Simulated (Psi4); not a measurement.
**M06-L/cc-pVDZ run of GeSiH6 (SMILES [SiH3][GeH3])**

Aim: the vertical singlet–triplet gap of GeSiH6 at M06-L/cc-pVDZ, from 2 runs. 

Program for the calculation: Psi4 1.11.

5 further runs of the same task are left out: 4 that didn't finish, 1 set aside as unsound or not needed. Runs told in other sessions of the task aren't counted.

### 1 Starting point

GeSiH6 has 8 atoms, charge 0, and is taken as a singlet. As SMILES, `[SiH3][GeH3]`. The shape is that of a PBE0-D4/def2-TZVP optimisation.

Bond lengths: Si1–Ge2 2.378 Å, Si1–H3 1.487 Å, Si1–H4 1.487 Å, Si1–H5 1.487 Å, Ge2–H6 1.538 Å, Ge2–H7 1.538 Å, Ge2–H8 1.538 Å. Some angles: Si1–Ge2–H6 110.6°, Si1–Ge2–H7 110.6°, Si1–Ge2–H8 110.6°, Ge2–Si1–H3 110.1°, Ge2–Si1–H4 110.1°, Ge2–Si1–H5 110.1°, H6–Ge2–H7 108.3°, H6–Ge2–H8 108.3°, H7–Ge2–H8 108.3°, H3–Si1–H4 108.8°.

### 2 Energy and gradient at M06-L/cc-pVDZ

Contents of calc.py:

```python
import psi4

psi4.set_memory('2200 MB')
psi4.set_num_threads(1)
psi4.core.set_output_file('output.dat', False)

m = psi4.geometry("""
Si    -0.516700     0.386500    -1.010200
Ge     0.529700    -0.393800     0.977400
H     -1.894900     0.857200    -0.710900
H     -0.590800    -0.708400    -2.013300
H      0.260800     1.514500    -1.587400
H      0.619100     0.733600     2.019400
H      1.954300    -0.890500     0.679100
H     -0.269300    -1.556200     1.590100
symmetry c1
no_reorient
no_com
""")

psi4.set_options({
    'basis': 'cc-pVDZ',
    'puream': True,
    'e_convergence': 1e-09,
    'd_convergence': 1e-08,
    'scf_type': 'pk',
    'dft_radial_points': 99,
    'dft_spherical_points': 590,
})

e = psi4.gradient("M06-L")
print('gradient / Eh bohr^-1')
print(e.np.round(6))
```

The run is started by

```
$ python calc.py
```

output.dat:

```text
[...]
  Running in c1 symmetry.
[...]
  Nuclear repulsion =  172.848354194366692
[...]
  Multiplicity = 1
[...]
  Nalpha       = 26
  Nbeta        = 26
[...]
    Number of basis functions: 75
[...]
   @RKS iter   1: -2369.19258761178753   -2.76878e+00   1.57935e-02 ADIIS/DIIS
[...]
   @RKS iter  10: -2369.99349896954800   -3.22871e-11   9.50532e-09 DIIS
[...]
    Orbital Energies [Eh]
    ---------------------
    Doubly Occupied:
       1A   -398.123954     2A    -65.834005     3A    -49.722266
       4A    -44.142578     5A    -44.142404     6A    -44.142403
       7A     -6.234717     8A     -5.245849     9A     -4.355676
      10A     -4.355394    11A     -4.355394    12A     -3.554681
      13A     -3.554336    14A     -3.554336    15A     -1.140635
      16A     -1.140634    17A     -1.139696    18A     -1.139152
      19A     -1.139151    20A     -0.541538    21A     -0.478898
      22A     -0.333769    23A     -0.333751    24A     -0.308524
      25A     -0.308502    26A     -0.269936
[...]
  @RKS Final Energy: -2369.99349896954800
   => Energetics <=
    Nuclear Repulsion Energy =            172.8483541943666921
    One-Electron Energy =               -3643.6227294569898731
    Two-Electron Energy =                1202.8952170873005798
    DFT Exchange-Correlation Energy =    -102.1143407942250718
    Empirical Dispersion Energy =           0.0000000000000000
    VV10 Nonlocal Energy =                  0.0000000000000000
    Total Energy =                      -2369.9934989695479999
[...]
 Multipole Moments:
 ------------------------------------------------------------------------------------
     Multipole            Electronic (a.u.)      Nuclear  (a.u.)        Total (a.u.)
 ------------------------------------------------------------------------------------
 L = 1.  Multiply by 2.5417464519 to convert [e a0] to [Debye]
 Dipole X            :        -18.5201136           18.5113792           -0.0087345
 Dipole Y            :         13.6884943          -13.6823730            0.0061213
 Dipole Z            :        -32.3514614           32.3351037           -0.0163577
 Magnitude           :                                                    0.0195278
[...]
  -Total Gradient:
     Atom            X                  Y                   Z
    ------   -----------------  -----------------  -----------------
       1       -0.000032199973     0.000107775856    -0.000202648277
       2       -0.000373616173     0.000267297124    -0.000605268914
       3        0.002284823646    -0.000846811724    -0.000136833700
       4        0.000294605600     0.001565646858     0.001848503413
       5       -0.001069411127    -0.001899194091     0.001226019141
       6       -0.000210684395    -0.001401870493    -0.001482672977
       7       -0.001888532860     0.000673901769     0.000218684236
       8        0.000955292910     0.001541842031    -0.000891225299
[...]
```

The script printed:

```text
gradient / Eh bohr^-1
[[-3.200e-05  1.080e-04 -2.030e-04]
 [-3.740e-04  2.670e-04 -6.050e-04]
 [ 2.285e-03 -8.470e-04 -1.370e-04]
 [ 2.950e-04  1.566e-03  1.849e-03]
 [-1.069e-03 -1.899e-03  1.226e-03]
 [-2.110e-04 -1.402e-03 -1.483e-03]
 [-1.889e-03  6.740e-04  2.190e-04]
 [ 9.550e-04  1.542e-03 -8.910e-04]]
```

It took 48 s on 1 thread of Intel Xeon 6975P-C (Granite Rapids), shared host; peak memory 1.6 GiB.

### 3 The triplet, same level

Contents of input.json:

```json
{
  "schema_name": "qcschema_input",
  "schema_version": 1,
  "molecule": {
    "schema_name": "qcschema_molecule",
    "schema_version": 2,
    "symbols": ["Si", "Ge", "H", "H", "H", "H", "H", "H"],
    "geometry": [-0.97642149, 0.73037915, -1.90900133, 1.00098793, -0.74417415, 1.84701831, -3.58084203, 1.61987323, -1.3434063, -1.11645019, -1.33868199, -3.80458561, 0.49284057, 2.86199022, -2.99975125, 1.16992944, 1.38630309, 3.81611294, 3.69309177, -1.68280111, 1.28331301, -0.50890325, -2.9407918, 3.00485351],
    "molecular_charge": 0,
    "molecular_multiplicity": 3,
    "fix_symmetry": "c1"
  },
  "driver": "gradient",
  "model": {
    "method": "m06-l",
    "basis": "cc-pVDZ"
  },
  "keywords": {
    "reference": "uks",
    "puream": true,
    "e_convergence": 1e-09,
    "d_convergence": 1e-08,
    "scf_type": "pk",
    "dft_radial_points": 99,
    "dft_spherical_points": 590,
    "maxiter": 100,
    "scf_properties": ["WIBERG_LOWDIN_INDICES", "QUADRUPOLE", "DIPOLE"]
  }
}
```

The run is started by

```
$ psi4 --qcschema input.json -n 1 --memory 2200MB
```

stdout:

```text
[...]
  Running in c1 symmetry.
[...]
  Nuclear repulsion =  172.848354235310609
[...]
  Multiplicity = 3
[...]
  Nalpha       = 27
  Nbeta        = 25
[...]
    Number of basis functions: 75
[...]
   @UKS iter   1: -2368.75533825382308   -2.33153e+00   1.62754e-02 ADIIS/DIIS
[...]
   @UKS iter  25: -2369.74352595874916   -1.81899e-12   1.74677e-09 DIIS
[...]
   @S^2 Observed:                2.004952623E+00
[...]
    Orbital Energies [Eh]
    ---------------------
    Alpha Occupied:
       1A   -398.158917     2A    -65.875715     3A    -49.755840
       4A    -44.178188     5A    -44.175706     6A    -44.175060
       7A     -6.270166     8A     -5.281093     9A     -4.397510
      10A     -4.389000    11A     -4.386464    12A     -3.596873
      13A     -3.588436    14A     -3.586491    15A     -1.181398
      16A     -1.179271    17A     -1.176975    18A     -1.170469
      19A     -1.170244    20A     -0.580318    21A     -0.501186
      22A     -0.353896    23A     -0.352406    24A     -0.327612
      25A     -0.324120    26A     -0.320212    27A     -0.034007
    Alpha Virtual:
[...]
  @UKS Final Energy: -2369.74352595874916
   => Energetics <=
    Nuclear Repulsion Energy =            172.8483542353106088
    One-Electron Energy =               -3641.8668097170598230
    Two-Electron Energy =                1201.3582678737286642
    DFT Exchange-Correlation Energy =    -102.0833383507287522
    Empirical Dispersion Energy =           0.0000000000000000
    VV10 Nonlocal Energy =                  0.0000000000000000
    Total Energy =                      -2369.7435259587491601
  UHF NO Occupations:
  HONO-2 :   25  A 1.9990149
  HONO-1 :   26  A 1.0000000
[...]
 Multipole Moments:
 ------------------------------------------------------------------------------------
     Multipole            Electronic (a.u.)      Nuclear  (a.u.)        Total (a.u.)
 ------------------------------------------------------------------------------------
 L = 1.  Multiply by 2.5417464519 to convert [e a0] to [Debye]
 Dipole X            :          4.0836674           -4.0468023            0.0368650
 Dipole Y            :         -3.0960938            3.0197182           -0.0763756
 Dipole Z            :          7.8144740           -7.6876906            0.1267834
 Magnitude           :                                                    0.1525329
 L = 2.  Multiply by 1.3450342976 to convert [e a0^2] to [Debye ang]
 Quadrupole XX       :        -96.2487506           68.7143752          -27.5343754
 Quadrupole XY       :         35.6681544          -35.1772691            0.4908853
[...]
  -Total Gradient:
     Atom            X                  Y                   Z
    ------   -----------------  -----------------  -----------------
       1       -0.001388674195    -0.012714012519     0.013807647734
       2       -0.000780041002     0.011599845356    -0.015748952544
       3        0.018708692903     0.001763555367     0.002358344693
       4        0.010392922213     0.011709166617     0.010812140369
       5       -0.007979954595    -0.000135544124    -0.007846042485
       6       -0.007829936037    -0.013440669787    -0.011203930745
       7       -0.019249683206     0.000616443853     0.000242673715
       8        0.008103508087     0.000611891920     0.007564975270
[...]
```

The result, in JSON:

```text
{
 "driver": "gradient",
 "model": {
  "method": "m06-l",
  "basis": "cc-pVDZ"
 },
 "success": true,
 "return_result": [-0.0013886741951706222, -0.012714012519298122, 0.01380764773362951, -0.0007800410024895593, 0.011599845356226185, -0.015748952544201677, 0.018708692903007515, 0.0017635553671418377, 0.0023583446928211182, 0.010392922213313387, 0.011709166616586053, 0.010812140368558223, -0.00797995459492612, -0.00013554412351179934, -0.007846042484575877, -0.007829936036659059, -0.013440669786500728, -0.011203930745260188, -0.019249683205885118, 0.0006164438532064859, 0.00024267371489997136, 0.008103508086771696, 0.0006118919195614858, 0.007564975269843108],
 "properties": {
  "calcinfo_nbasis": 75,
  "calcinfo_nmo": 75,
  "calcinfo_nalpha": 27,
  "calcinfo_nbeta": 25,
  "calcinfo_natom": 8,
  "nuclear_repulsion_energy": 172.8483542353106,
  "return_energy": -2369.743525958749,
  "return_gradient": [-0.0013886741951706222, -0.012714012519298122, 0.01380764773362951, -0.0007800410024895593, 0.011599845356226185, -0.015748952544201677, 0.018708692903007515, 0.0017635553671418377, 0.0023583446928211182, 0.010392922213313387, 0.011709166616586053, 0.010812140368558223, -0.00797995459492612, -0.00013554412351179934, -0.007846042484575877, -0.007829936036659059, -0.013440669786500728, -0.011203930745260188, -0.019249683205885118, 0.0006164438532064859, 0.00024267371489997136, 0.008103508086771696, 0.0006118919195614858, 0.007564975269843108],
  "scf_one_electron_energy": -3641.86680971706,
  "scf_two_electron_energy": 1201.3582678737287,
  "scf_xc_energy": -102.08333835072875,
  "scf_dipole_moment": [0.036865039921373466, -0.07637558471049122, 0.12678339018728302],
  "scf_total_energy": -2369.743525958749,
  "scf_total_gradient": [-0.0013886741951706222, -0.012714012519298122, 0.01380764773362951, -0.0007800410024895593, 0.011599845356226185, -0.015748952544201677, 0.018708692903007515, 0.0017635553671418377, 0.0023583446928211182, 0.010392922213313387, 0.011709166616586053, 0.010812140368558223, -0.00797995459492612, -0.00013554412351179934, -0.007846042484575877, -0.007829936036659059, -0.013440669786500728, -0.011203930745260188, -0.019249683205885118, 0.0006164438532064859, 0.00024267371489997136, 0.008103508086771696, 0.0006118919195614858, 0.007564975269843108],
  "scf_iterations": 25
 }
}
```

Wall time 88 s (1 thread of Intel Xeon 6975P-C (Granite Rapids), shared host); peak memory 1.6 GiB.

### 4 Outcome

Level: M06-L/cc-pVDZ.

```
                                        quantity           value
                           singlet: total energy  -2369.99350 Eh
                          singlet: dipole moment          0.05 D
                            singlet: HOMO energy        -7.35 eV
                            singlet: LUMO energy         0.32 eV
                          singlet: HOMO–LUMO gap         7.66 eV
               singlet: largest force on an atom      0.129 eV/Å
                           triplet: total energy  -2369.74353 Eh
                          triplet: dipole moment          0.39 D
     triplet: HOMO energy (highest over α and β)        -0.93 eV
                                   triplet: ⟨S²⟩           2.005
               triplet: largest force on an atom      1.007 eV/Å
vertical energy of the triplet above the singlet        6.802 eV
```

What this shows: At this shape the triplet lies 6.80 eV (656 kJ/mol) above the singlet.
